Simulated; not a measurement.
# C2F3I (SMILES FC(F)=C(F)I) at SVWN5/def2-SVP (core potential)

What is the vertical ionisation energy of C2F3I at SVWN5/def2-SVP (core potential)? 

The calculation is run with an electronic-structure code.

45 further runs of the same task are left out: 1 that didn't finish, 44 set aside as unsound or not needed. Runs told in other sessions of the task aren't counted.

## 1. Starting point

C2F3I has 6 atoms, charge 0, and is taken as a singlet. SMILES: `FC(F)=C(F)I`. Geometry: relaxed at PBE0-D4/def2-TZVP.

Bond lengths: F1–C2 1.309 Å, C2–F3 1.307 Å, C2–C4 1.325 Å, C4–F5 1.329 Å, C4–I6 2.055 Å. Angles: F1–C2–F3 112.1°, F1–C2–C4 123.6°, F3–C2–C4 124.3°, C2–C4–F5 119.5°, C2–C4–I6 124.0°, F5–C4–I6 116.5°.

## 2. A single-point energy at SVWN5/def2-SVP (core potential)

input.yaml

```yaml
crystal:
  periodic: [false, false, false]
  atoms:
    - symbol: F
      position_ang: [0.782200, -1.666200, 0.357400]
    - symbol: C
      position_ang: [-0.077200, -0.685500, 0.243100]
    - symbol: F
      position_ang: [-1.268000, -1.024600, 0.661800]
    - symbol: C
      position_ang: [0.232800, 0.507600, -0.241400]
    - symbol: F
      position_ang: [1.477400, 0.747900, -0.640000]
    - symbol: I
      position_ang: [-1.105100, 2.056700, -0.427000]
basis:
  gaussian:
    orbitals: def2-SVP
hamiltonian:
  xc: {name: SVWN5}
accuracy: high
output:
  orbitals: {seedname: orbitals}
```

Launch:

```bash
dft run input.yaml --threads 1 --pin off --max-ram 2610MiB --events-out events.jsonl --progress --plain --runs-dir runs
```

What it wrote:

```text
Warning: RAYON_NUM_THREADS=1 ignored (pool sized by the plan → 1); use --threads N
Functional definition: SVWN5
  name "SVWN5"
  exchange = slater_x
  correlation = vwn5_c
2193 factors; integrals over basis functions are off by at most 8.2e-9 eV
mean field evaluation 1: about -18232.3766 eV, gradient 3.5e1 eV
mean field evaluation 2: about -18227.6114 eV, gradient 5.3e1 eV
mean field evaluation 4: about -18235.0611 eV, gradient 4.6e0 eV
mean field evaluation 8: about -18235.1010 eV, gradient 1.3e-1 eV
mean field evaluation 16: about -18235.1010 eV, gradient 4.7e-5 eV
mean field -18235.10099660 eV, -670.1276014297 hartree, gradient 4.8e-8 eV, S^2 0.000000; 0 other end points of the search recorded, 0 dependent functions left out
reference -18235.10099856 eV, -670.1276015019 hartree; 32, 32 occupied and 64, 64 virtual orbitals, 2193 factors
Total energy: -18235.10099856 eV, -670.1276015019 hartree
```

It took 5.7 s on 1 thread of Arm Neoverse V1, shared host; peak memory 0.25 GiB.

## 3. The doublet cation, same level

run.yaml

```yaml
crystal:
  periodic: [false, false, false]
  atoms:
    - symbol: F
      position_ang: [0.782200, -1.666200, 0.357400]
    - symbol: C
      position_ang: [-0.077200, -0.685500, 0.243100]
    - symbol: F
      position_ang: [-1.268000, -1.024600, 0.661800]
    - symbol: C
      position_ang: [0.232800, 0.507600, -0.241400]
    - symbol: F
      position_ang: [1.477400, 0.747900, -0.640000]
    - symbol: I
      position_ang: [-1.105100, 2.056700, -0.427000]
basis:
  gaussian: {orbitals: def2-SVP}
total_charge: 1
magnetization: {spin_polarized: true, initial_magnetization: 1}
hamiltonian: {xc: {name: SVWN5}}
accuracy: high
output: {orbitals: {seedname: orbitals}}
```

Launch:

```bash
dft run run.yaml --threads 1 --pin off --max-ram 2610MiB --events-out events.jsonl --progress --plain --runs-dir runs
```

What it wrote:

```text
Warning: RAYON_NUM_THREADS=1 ignored (pool sized by the plan → 1); use --threads N
[... 4 set-up lines as earlier in the session ...]
2194 factors; integrals over basis functions are off by at most 8.2e-9 eV
mean field evaluation 1: about -18208.8326 eV, gradient 5.7e1 eV
mean field evaluation 2: about -18143.2322 eV, gradient 1.3e2 eV
mean field evaluation 4: about -18223.6988 eV, gradient 2.4e1 eV
mean field evaluation 8: about -18225.9530 eV, gradient 2.6e-1 eV
mean field evaluation 16: about -18225.9392 eV, gradient 2.8e-4 eV
mean field evaluation 32: about -18224.7374 eV, gradient 3.7e0 eV
mean field -18225.93917901 eV, -669.7909108433 hartree, gradient 4.8e-8 eV, S^2 0.750446; 2 other end points of the search recorded, 0 dependent functions left out
reference -18225.93918101 eV, -669.7909109169 hartree; 32, 31 occupied and 64, 65 virtual orbitals, 2194 factors
Total energy: -18225.93918101 eV, -669.7909109169 hartree
```

It took 8.1 s on 1 thread of Arm Neoverse V1, shared host; peak memory 0.29 GiB.

## 4. What came out

At SVWN5/def2-SVP (core potential):

```
                                          quantity          value
                       singlet C2F3I: total energy  -670.12760 Eh
                        singlet C2F3I: HOMO energy       -5.95 eV
                        singlet C2F3I: LUMO energy       -2.20 eV
                      singlet C2F3I: HOMO–LUMO gap        3.75 eV
                      doublet cation: total energy  -669.79091 Eh
doublet cation: HOMO energy (highest over α and β)      -12.86 eV
 doublet cation: LUMO energy (lowest over α and β)      -12.37 eV
                              doublet cation: ⟨S²⟩          0.750
vertical ionisation energy (to the doublet cation)       9.162 eV
```

**Reading.** Removing an electron at fixed nuclei costs 9.16 eV (884 kJ/mol). −ε(HOMO) before ionisation, 5.95 eV, is 3.21 eV below this ionisation energy.
